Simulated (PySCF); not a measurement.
# CCSDT/STO-3G run of [GeH3]− (SMILES [GeH3-])

What is the vertical ionisation energy of [GeH3]− at CCSDT/STO-3G? Input form: a Python script.

Program for the calculation: PySCF 2.14.0.

7 further runs of the same task are left out: 7 set aside as unsound or not needed.

## Step 1: Starting point

[GeH3]−: 4 atoms, total charge -1, spin state singlet. SMILES: `[GeH3-]`. The shape comes from GFN2-xTB, which is rough for such elements, and wasn't checked as a minimum.

Bond lengths: Ge1–H2 1.750 Å, Ge1–H3 1.752 Å, Ge1–H4 1.758 Å. Angles: H2–Ge1–H3 89.2°, H2–Ge1–H4 89.5°, H3–Ge1–H4 89.4°.

## Step 2: The energy at CCSDT/STO-3G

Input file input.py:

```python
from pyscf import gto, scf, cc

mol = gto.M(
    atom='''
Ge   0.468920  -0.274960  -0.542070
H    0.935040   0.154290   1.089240
H   -0.940860  -1.090590   0.102250
H   -0.463100   1.211260  -0.649430
''',
    basis='sto-3g',
    verbose=4,
    charge=-1,
    max_memory=1860,
)

mf = scf.RHF(mol)
mf.conv_tol = 1e-10
mf.kernel()
if not mf.converged:
    mf = mf.newton().run(mf.mo_coeff, mf.mo_occ)

mycc = cc.CCSDT(mf, frozen=9)
mycc.kernel()
e_final = mycc.e_tot
print('Final energy', e_final)
```

Run with:

```console
$ OMP_NUM_THREADS=1 python input.py
```

What it wrote:

```text
PySCF version 2.14.0

[INPUT] num. atoms = 4
[INPUT] num. electrons = 36
[INPUT] charge = -1
[INPUT] spin (= nelec alpha-beta = 2S) = 0
[INPUT] symmetry False subgroup None
[INPUT] Mole.unit = angstrom
[INPUT] Symbol           X                Y                Z      unit          X                Y                Z       unit  Magmom
[INPUT]  1 Ge     0.468920000000  -0.274960000000  -0.542070000000 AA    0.886130374331  -0.519599095210  -1.024363840343 Bohr   0.0
[INPUT]  2 H      0.935040000000   0.154290000000   1.089240000000 AA    1.766969515513   0.291565843759   2.058365283921 Bohr   0.0
[INPUT]  3 H     -0.940860000000  -1.090590000000   0.102250000000 AA   -1.777967721558  -2.060916414189   0.193224496237 Bohr   0.0
[INPUT]  4 H     -0.463100000000   1.211260000000  -0.649430000000 AA   -0.875132168286   2.288949665641  -1.227244837076 Bohr   0.0

nuclear repulsion = 29.6227145027656
number of shells = 11
number of NR pGTOs = 63
number of NR cGTOs = 21
basis = sto-3g
ecp = {}

******** <class 'pyscf.scf.hf.RHF'> ********
method = RHF
initial guess = minao
damping factor = 0
level_shift factor = 0
DIIS = <class 'pyscf.scf.diis.CDIIS'>
diis_start_cycle = 1
diis_space = 8
diis_damp = 0
SCF conv_tol = 1e-10
SCF conv_tol_grad = None
SCF max_cycles = 50
direct_scf = True
direct_scf_tol = 1e-13
Set gradient conv threshold to 1e-05
Initial guess from minao.
init E= -2050.13219806928
  HOMO = -0.388593156573341  LUMO = 0.0337643339488123  gap/eV = 11.49293
cycle= 1 E= -2053.13869564074  delta_E= -3.01  |g|= 0.455  |ddm|= 2.01
  HOMO = 0.152003807336046  LUMO = 0.719853706840577  gap/eV = 15.45198
cycle= 2 E= -2053.23503093396  delta_E= -0.0963  |g|= 0.0475  |ddm|= 0.876
  HOMO = 0.0739343926999997  LUMO = 0.681210908226993  gap/eV = 16.52484
cycle= 3 E= -2053.23652085042  delta_E= -0.00149  |g|= 0.0124  |ddm|= 0.13
  HOMO = 0.0745020389373848  LUMO = 0.682705138531424  gap/eV = 16.55005
cycle= 4 E= -2053.23665674976  delta_E= -0.000136  |g|= 0.00201  |ddm|= 0.048
  HOMO = 0.0741998738692854  LUMO = 0.682380701433003  gap/eV = 16.54944
cycle= 5 E= -2053.23666024931  delta_E= -3.5e-06  |g|= 0.000309  |ddm|= 0.00633
  HOMO = 0.0741867410788695  LUMO = 0.682478044624365  gap/eV = 16.55245
cycle= 6 E= -2053.23666034505  delta_E= -9.57e-08  |g|= 6.71e-05  |ddm|= 0.00103
  HOMO = 0.0742003747717581  LUMO = 0.682458219640985  gap/eV = 16.55154
cycle= 7 E= -2053.23666034957  delta_E= -4.52e-09  |g|= 7.36e-06  |ddm|= 0.000273
  HOMO = 0.0741983051890198  LUMO = 0.682459449670258  gap/eV = 16.55163
cycle= 8 E= -2053.23666034962  delta_E= -4.91e-11  |g|= 1.77e-06  |ddm|= 2.46e-05
  HOMO = 0.074198362206533  LUMO = 0.682459455549222  gap/eV = 16.55163
Extra cycle  E= -2053.23666034963  delta_E= -1e-11  |g|= 8.52e-07  |ddm|= 3.75e-06
converged SCF energy = -2053.23666034963

******** <class 'pyscf.cc.rccsdt.RCCSDT'> ********
RCCSDT nocc = 9, nmo = 12
Allocating only the i<=j<=k part of the T3 amplitude in memory
frozen orbitals 9
max_cycle = 50
conv_tol = 1e-07
conv_tol_normt = 1e-06
diis with the T3 amplitude
diis_space = 6
diis_start_cycle = 0
diis_start_energy_diff = 1e+09
einsum_backend: numpy
_make_eris_incore_RCCSDT
blksize  8    blksize_oovv  4    blksize_oooo  4    blksize_vvvv  1

WARN: A large `blksize` is being used, which may cause large memory consumption
      for storing contraction intermediates. If memory is sufficient, consider using
      `pyscf.cc.rccsdt_highm.RCCSDT` instead.

Approximate memory usage estimate
    T3 memory                34.8 KB
    R3 memory                34.8 KB
    Symmetrized T3 memory    19.0 KB
    ERIs memory               162 KB
    T1-ERIs memory            162 KB
    Intermediates memory      162 KB
    Block workspace          43.9 KB
    T3 einsum buffer         43.9 KB
Total estimated memory        662 KB
Init t2, MP2 energy = -2053.281877160521  E_corr(MP2) -0.045216810894
Init E_corr(RCCSDT) = -0.0452168108938746
cycle =  1  E_corr(RCCSDT) = -0.059900366385  dE = -1.468355549129e-02  norm(d tamps) = 6.09450187e-02
cycle =  2  E_corr(RCCSDT) = -0.065568894173  dE = -5.668527787964e-03  norm(d tamps) = 2.53849133e-02
cycle =  3  E_corr(RCCSDT) = -0.069498144688  dE = -3.929250514414e-03  norm(d tamps) = 1.14645381e-02
cycle =  4  E_corr(RCCSDT) = -0.069634585566  dE = -1.364408781612e-04  norm(d tamps) = 2.11759935e-03
cycle =  5  E_corr(RCCSDT) = -0.069637352598  dE = -2.767032269299e-06  norm(d tamps) = 1.06544342e-03
cycle =  6  E_corr(RCCSDT) = -0.069637522169  dE = -1.695707345234e-07  norm(d tamps) = 2.02353974e-04
cycle =  7  E_corr(RCCSDT) = -0.069638417383  dE = -8.952138211560e-07  norm(d tamps) = 8.36820824e-05
cycle =  8  E_corr(RCCSDT) = -0.069638381919  dE =  3.546360172191e-08  norm(d tamps) = 2.78257386e-05
cycle =  9  E_corr(RCCSDT) = -0.069638500679  dE = -1.187596723323e-07  norm(d tamps) = 1.38620786e-05
cycle = 10  E_corr(RCCSDT) = -0.069638674273  dE = -1.735948715470e-07  norm(d tamps) = 6.79791701e-06
cycle = 11  E_corr(RCCSDT) = -0.069638745611  dE = -7.133799859171e-08  norm(d tamps) = 1.61443791e-06
cycle = 12  E_corr(RCCSDT) = -0.069638771502  dE = -2.589005505815e-08  norm(d tamps) = 6.07292402e-07
RCCSDT converged
E(RCCSDT) = -2053.306299121129   E_corr = -0.06963877150152811
E_corr(same-spin) = -0.000390375643929012
E_corr(oppo-spin) = -0.0692483958575991
Final energy -2053.3062991211286
```

Wall time 0.88 s (1 thread of Arm Neoverse V2, shared host); peak memory 0.1 GiB.

## Step 3: Doublet neutral GeH3 at the same level

Input file start.xyz:

```xyz
4
GeH3
Ge     0.468920    -0.274960    -0.542070
H      0.935040     0.154290     1.089240
H     -0.940860    -1.090590     0.102250
H     -0.463100     1.211260    -0.649430
```

Input file calc.py:

```python
from pyscf import gto, scf, cc

mol = gto.M(
    atom='start.xyz',
    spin=1,
    max_memory=1860,
    basis='sto-3g',
    verbose=3,
)

mf = scf.UHF(mol)
mf.conv_tol = 1e-10
mf.kernel()
if not mf.converged:
    mf = mf.newton().run(mf.mo_coeff, mf.mo_occ)

mycc = cc.CCSDT(mf, frozen=9)
mycc.kernel()
e_final = mycc.e_tot
print('E = %.10f Eh' % e_final)
```

Run with:

```console
$ OMP_NUM_THREADS=1 python calc.py
```

What it wrote:

```text
converged SCF energy = -2053.32911076863  <S^2> = 0.75089709  2S+1 = 2.0008969
_make_eris_incore_UCCSDT

WARN: A large `blksize_v_aaa` is being used, which may cause large memory consumption
      for storing contraction intermediates. If memory is sufficient, consider using
      `pyscf.cc.uccsdt_highm.UCCSDT` instead.

WARN: A large `blksize_v_aab` is being used, which may cause large memory consumption
      for storing contraction intermediates. If memory is sufficient, consider using
      `pyscf.cc.uccsdt_highm.UCCSDT` instead.

UCCSDT converged
E(UCCSDT) = -2053.406968399904   E_corr = -0.0778576312741756
E_corr(same-spin) = -0.000598458968268523
E_corr(oppo-spin) = -0.0772591723059071
E = -2053.4069683999 Eh
```

It took 1.2 s on 1 thread of Arm Neoverse V2, shared host; peak memory 0.1 GiB.

## Step 4: Outcome

Level: CCSDT/STO-3G, 9 core orbitals frozen.

| quantity | value |
| --- | --- |
| singlet [GeH3]−: total energy | -2053.30630 Eh |
| singlet [GeH3]−: HOMO energy (Hartree–Fock orbitals) | 2.02 eV |
| singlet [GeH3]−: LUMO energy (Hartree–Fock orbitals) | 18.57 eV |
| singlet [GeH3]−: HOMO–LUMO gap (to an unbound level, set by the basis) | 16.55 eV |
| singlet [GeH3]−: correlation energy (9 core orbitals frozen) | -69.6 mEh |
| singlet [GeH3]−: T1 diagnostic | 0.008 |
| doublet neutral GeH3: total energy | -2053.40697 Eh |
| doublet neutral GeH3: dipole moment (Hartree–Fock density) | 1.96 D |
| doublet neutral GeH3: HOMO energy (Hartree–Fock orbitals) (highest over α and β) | -8.22 eV |
| doublet neutral GeH3: LUMO energy (Hartree–Fock orbitals) (lowest over α and β) | 3.02 eV |
| doublet neutral GeH3: correlation energy (9 core orbitals frozen) | -77.9 mEh |
| doublet neutral GeH3: ⟨S²⟩ of the reference determinant | 0.751 |
| doublet neutral GeH3: T1 diagnostic | 0.005 |
| vertical detachment energy (to the doublet neutral) | -2.739 eV |

The species is unbound against losing an electron at this level, by 2.74 eV (−264 kJ/mol); missing correlation or diffuse functions can give that sign where the real anion is bound. In a minimal basis such a difference can be off by several eV, whatever the method. Mulliken charges (singlet [GeH3]−) of the mean-field density run from -0.32 on H4 to -0.06 on Ge1. The HOMO (singlet [GeH3]−) lies at positive energy, 2.02 eV: the electron is unbound at this level or held by a compact basis; values depend on the basis.
